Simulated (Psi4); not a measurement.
# TDA-PBE/def2-SVP (core potential, save jk yes, sweep point 1) run of H2Te (SMILES [TeH2])

Aim: the excited states of H2Te. 

The calculation is run with Psi4 1.11.

1 further run of the same task is left out (set aside as unsound or not needed).

**1. The structure to begin with**

The species is H2Te (3 atoms), meant as a singlet with charge 0. As SMILES, `[TeH2]`. The coordinates come from a PBE0-D4/def2-TZVP relaxation.

Bond lengths: Te1–H2 1.656 Å, Te1–H3 1.656 Å. Angles: H2–Te1–H3 90.4°.

**2. The excited states at TDA-PBE/def2-SVP (core potential, save jk yes, sweep point 1)**

input.in reads:

```
memory 1.6 GB

molecule mol {
  0 1
  Te     0.579000    -0.464000     0.259000
  H      0.251700     1.159200     0.266100
  H     -0.841600    -0.760100    -0.538300
  symmetry c1
}

set basis def2-SVP
set puream true
set scf_type pk
set dft_radial_points 99
set dft_spherical_points 590
set save_jk true

from psi4.driver.procrouting.response.scf_response import tdscf_excitations
E, wfn = energy("pbe", return_wfn=True)
states = tdscf_excitations(wfn, states=1, tda=True)
```

Command:

```
$ psi4 -i input.in -o input.out -n 1
```

input.out:

```text
Psi4 1.11 release

   => Loading Basis Set <=

    Name: DEF2-SVP
    Role: ORBITAL
    Keyword: BASIS

    !!!  WARNING: ECP capability is in beta. Please check occupations closely.  !!!

         ---------------------------------------------------------
                                   SCF
                              RKS Reference
                        1 Threads,   1525 MiB Core
         ---------------------------------------------------------

  ==> Geometry <==

    Molecular point group: c1
    Full point group: Cs

    Geometry (in Angstrom), charge = 0, multiplicity = 1:

       Center              X                  Y                   Z               Mass
    ------------   -----------------  -----------------  -----------------  -----------------
         TE           0.014619704796    -0.010188370957     0.000000000000   129.906222748000
         H           -0.270283879150     1.621002570611     0.000000000000     1.007825032230
         H           -1.614160907445    -0.307746058118    -0.000000000000     1.007825032230

  Running in c1 symmetry.

  Rotational constants: A =      6.24408  B =      6.05375  C =      3.07372 [cm^-1]
  Rotational constants: A = 187192.76638  B = 181486.79586  C =  92147.81306 [MHz]
  Nuclear repulsion =   15.565328682154320

  Charge       = 0
  Multiplicity = 1
  Electrons    = 26
  Nalpha       = 13
  Nbeta        = 13

  ==> Algorithm <==

  SCF Algorithm Type is PK.
  DIIS enabled.
  MOM disabled.
  Fractional occupation disabled.
  Guess Type is SAD.
  Energy threshold   = 1.00e-06
  Density threshold  = 1.00e-06
  Integral threshold = 1.00e-12

  ==> Primary Basis <==

  Basis Set: DEF2-SVP
    Blend: DEF2-SVP
    Number of shells: 16
    Number of basis functions: 36
    Number of Cartesian functions: 38
    Spherical Harmonics?: true
    Max angular momentum: 2

  Core potential: DEF2-SVP
    Number of shells: 4
    Number of ECP primitives: 18
    Number of ECP core electrons: 28
    Max angular momentum: 3

  ==> DFT Potential <==

   => LibXC <=

    Version 7.1.2

   => Composite Functional: PBE <=

    PBE GGA Exchange-Correlation Functional

    Deriv               =              1
    GGA                 =           TRUE
    Meta                =          FALSE

    Exchange Hybrid     =          FALSE
    MP2 Hybrid          =          FALSE

   => Exchange Functionals <=

    1.0000     XC_GGA_X_PBE

   => Correlation Functionals <=

    1.0000     XC_GGA_C_PBE

   => LibXC Density Thresholds  <==

    XC_GGA_C_PBE:  1.00E-12
    XC_GGA_X_PBE:  1.00E-15

   => Molecular Quadrature <=

    Radial Scheme          =       TREUTLER
    Pruning Scheme         =           NONE
    Nuclear Scheme         =       TREUTLER

    Blocking Scheme        =         OCTREE
    BS radius alpha        =              1
    Pruning alpha          =              1
    Radial Points          =             99
    Spherical Points       =            590
    Total Points           =         164446
    Total Blocks           =           1260
    Max Points             =            256
    Max Functions          =             36
    Weights Tolerance      =       1.00E-15

  ==> Integral Setup <==

  Using in-core PK algorithm.
   Calculation information:
      Number of atoms:                   3
      Number of AO shells:              16
      Number of primitives:             33
      Number of atomic orbitals:        38
      Number of basis functions:        36

      Integral cutoff                 1.00e-12
      Number of threads:                 1

  Performing in-core PK
  Using 444222 doubles for integral storage.
  We computed 9316 shell quartets total.
  Whereas there are 9316 unique shell quartets.

  ==> DiskJK: Disk-Based J/K Matrices <==

    J tasked:                  Yes
    K tasked:                   No
    wK tasked:                  No
    Memory [MiB]:              976
    Schwarz Cutoff:          1E-12

  Cached 100.0% of DFT collocation blocks in 0.164 [GiB].

  Minimum eigenvalue in the overlap matrix is 2.6141547367E-02.
  Reciprocal condition number of the overlap matrix is 7.0765223677E-03.
    Using symmetric orthogonalization.

  ==> Pre-Iterations <==

  SCF Guess: Superposition of Atomic Densities via on-the-fly atomic UHF (no occupation information).

   -------------------------
    Irrep   Nso     Nmo
   -------------------------
     A         36      36
   -------------------------
    Total      36      36
   -------------------------

  ==> Iterations <==

                        Total Energy        Delta E     RMS |[F,P]|

   @RKS iter SAD:  -266.99692531393868   -2.66997e+02   0.00000e+00
   @RKS iter   1:  -269.05756437619681   -2.06064e+00   1.19326e-02 ADIIS/DIIS
   @RKS iter   2:  -269.05910872220011   -1.54435e-03   1.29810e-02 ADIIS/DIIS
   @RKS iter   3:  -269.18251326162220   -1.23405e-01   1.22500e-03 ADIIS/DIIS
   @RKS iter   4:  -269.18405777815974   -1.54452e-03   5.58414e-04 ADIIS/DIIS
   @RKS iter   5:  -269.18442262716604   -3.64849e-04   2.19423e-05 DIIS
   @RKS iter   6:  -269.18442307833203   -4.51166e-07   5.22033e-06 DIIS
   @RKS iter   7:  -269.18442310711737   -2.87853e-08   4.57035e-07 DIIS
  Energy and wave function converged.

  ==> Post-Iterations <==

   Electrons on quadrature grid:
      Ntotal   =   26.0000001506 ; deviation = 1.506e-07

    Orbital Energies [Eh]
    ---------------------

    Doubly Occupied:

       1A     -6.040798     2A     -4.220484     3A     -4.216408
       4A     -4.204088     5A     -1.506103     6A     -1.504315
       7A     -1.493689     8A     -1.490349     9A     -1.488523
      10A     -0.592114    11A     -0.351735    12A     -0.302361
      13A     -0.196490

    Virtual:

      14A     -0.050293    15A     -0.015517    16A      0.215990
      17A      0.248646    18A      0.272562    19A      0.277077
      20A      0.301203    21A      0.305741    22A      0.316538
      23A      0.404866    24A      0.434950    25A      0.532550
      26A      0.680920    27A      1.311782    28A      1.381852
      29A      1.444553    30A      1.516487    31A      1.791661
      32A      1.801419    33A     18.452197    34A     18.832298
      35A     18.890551    36A     52.406323

    Final Occupation by Irrep:
              A
    DOCC [    13 ]
    NA   [    13 ]
    NB   [    13 ]

  @RKS Final Energy:  -269.18442310711737

   => Energetics <=

    Nuclear Repulsion Energy =             15.5653286821543198
    One-Electron Energy =                -499.3269350736021011
    Two-Electron Energy =                 236.0352660897848978
    DFT Exchange-Correlation Energy =     -21.4580828054544703
    Empirical Dispersion Energy =           0.0000000000000000
    VV10 Nonlocal Energy =                  0.0000000000000000
    Total Energy =                       -269.1844231071173681

Computation Completed

Properties will be evaluated at   0.000000,   0.000000,   0.000000 [a0]

Properties computed using the SCF density matrix

 Multipole Moments:

 ------------------------------------------------------------------------------------
     Multipole            Electronic (a.u.)      Nuclear  (a.u.)        Total (a.u.)
 ------------------------------------------------------------------------------------

 L = 1.  Multiply by 2.5417464519 to convert [e a0] to [Debye]
 Dipole X            :          2.7915934           -2.8980308           -0.1064374
 Dipole Y            :         -1.9453929            2.0196176            0.0742247
 Dipole Z            :         -0.0000045           -0.0000000           -0.0000045
 Magnitude           :                                                    0.1297622

 ------------------------------------------------------------------------------------

	total time  =          3 seconds =       0.05 minutes

******************************************************************************************
**********                               WARNING                                **********
**********       The names of excited state variables changed between 1.5       **********
**********     and 1.6. For a quick solution, remove the symmetry specifier     **********
**********   from the variable name. For full details, see 'Notes on Psivars'   **********
**********                        in the documentation.                         **********
******************************************************************************************

         ---------------------------------------------------------
                         TDSCF excitation energies
         ---------------------------------------------------------

  ==> Options <==

     Residual threshold  : 1.0000e-04
     Initial guess       : denominators
     Reference           : RHF
     Solver type         : TDA (Davidson)

  ==> Requested Excitations <==

      1 singlet states with A symmetry

  ==> Seeking the lowest 1 singlet states with A symmetry

                         Generalized Davidson Solver

  ==> Options <==

    Max number of iterations        = 60
    Eigenvector tolerance           = 1.0000e-04
    Max number of expansion vectors = 200

  => Iterations <=
                           Max[D[value]]     Max[|R|]   # vectors
  DavidsonSolver iter   1:   1.55484e-01  2.26738e-02      4
  DavidsonSolver iter   2:   5.81662e-04  5.01582e-04      5
  DavidsonSolver iter   3:   2.65738e-07  1.20702e-05      6      Converged

******************************************************************************************
**********                               WARNING                                **********
**********  Length-gauge rotatory strengths are **NOT** gauge-origin invariant  **********
******************************************************************************************

                                    Excitation Energy         Total Energy        Oscillator Strength             Rotatory Strength
     #   Sym: GS->ES (Trans)        au              eV              au          au (length)    au (velocity)    au (length)    au (velocity)
    ---- -------------------- --------------- --------------- --------------- --------------- --------------- --------------- ---------------
     1        A->A (1 A)       0.15490         4.21511        -269.02952       0.0000          0.0000         -0.0000          0.0000

Contributing excitations
Only contributions with abs(coeff) > 1.00e-01 will be printed:

Excited State    1 (1 A):   0.15490 au   294.14 nm f = 0.0000
  Sums of squares: Xssq =  1.000000e+00
     13a  ->  14a     0.999571 (99.914%)

******************************************************************************************
**********                               WARNING                                **********
**********       The names of excited state variables changed between 1.5       **********
**********     and 1.6. For a quick solution, remove the symmetry specifier     **********
**********   from the variable name. For full details, see 'Notes on Psivars'   **********
**********                        in the documentation.                         **********
******************************************************************************************

    Psi4 run time: 0:00:04.18
```

Run time: 5.4 s. Hardware: 1 thread of Intel Xeon Platinum 8375C at 2.90GHz (Ice Lake), shared host; peak memory 0.38 GiB.

**3. Results**

Level: TDA-PBE/def2-SVP (core potential, save jk yes, sweep point 1).

| quantity | value |
| --- | --- |
| ground-state or mean-field energy | -269.18442 Eh |
| dipole moment (PBE Kohn–Sham density) | 0.33 D |
| HOMO energy (PBE Kohn–Sham orbitals) | -5.35 eV |
| LUMO energy (PBE Kohn–Sham orbitals) | -1.37 eV |
| HOMO–LUMO gap (PBE Kohn–Sham orbitals) | 3.98 eV |
| lowest excitation energy | 4.22 eV |
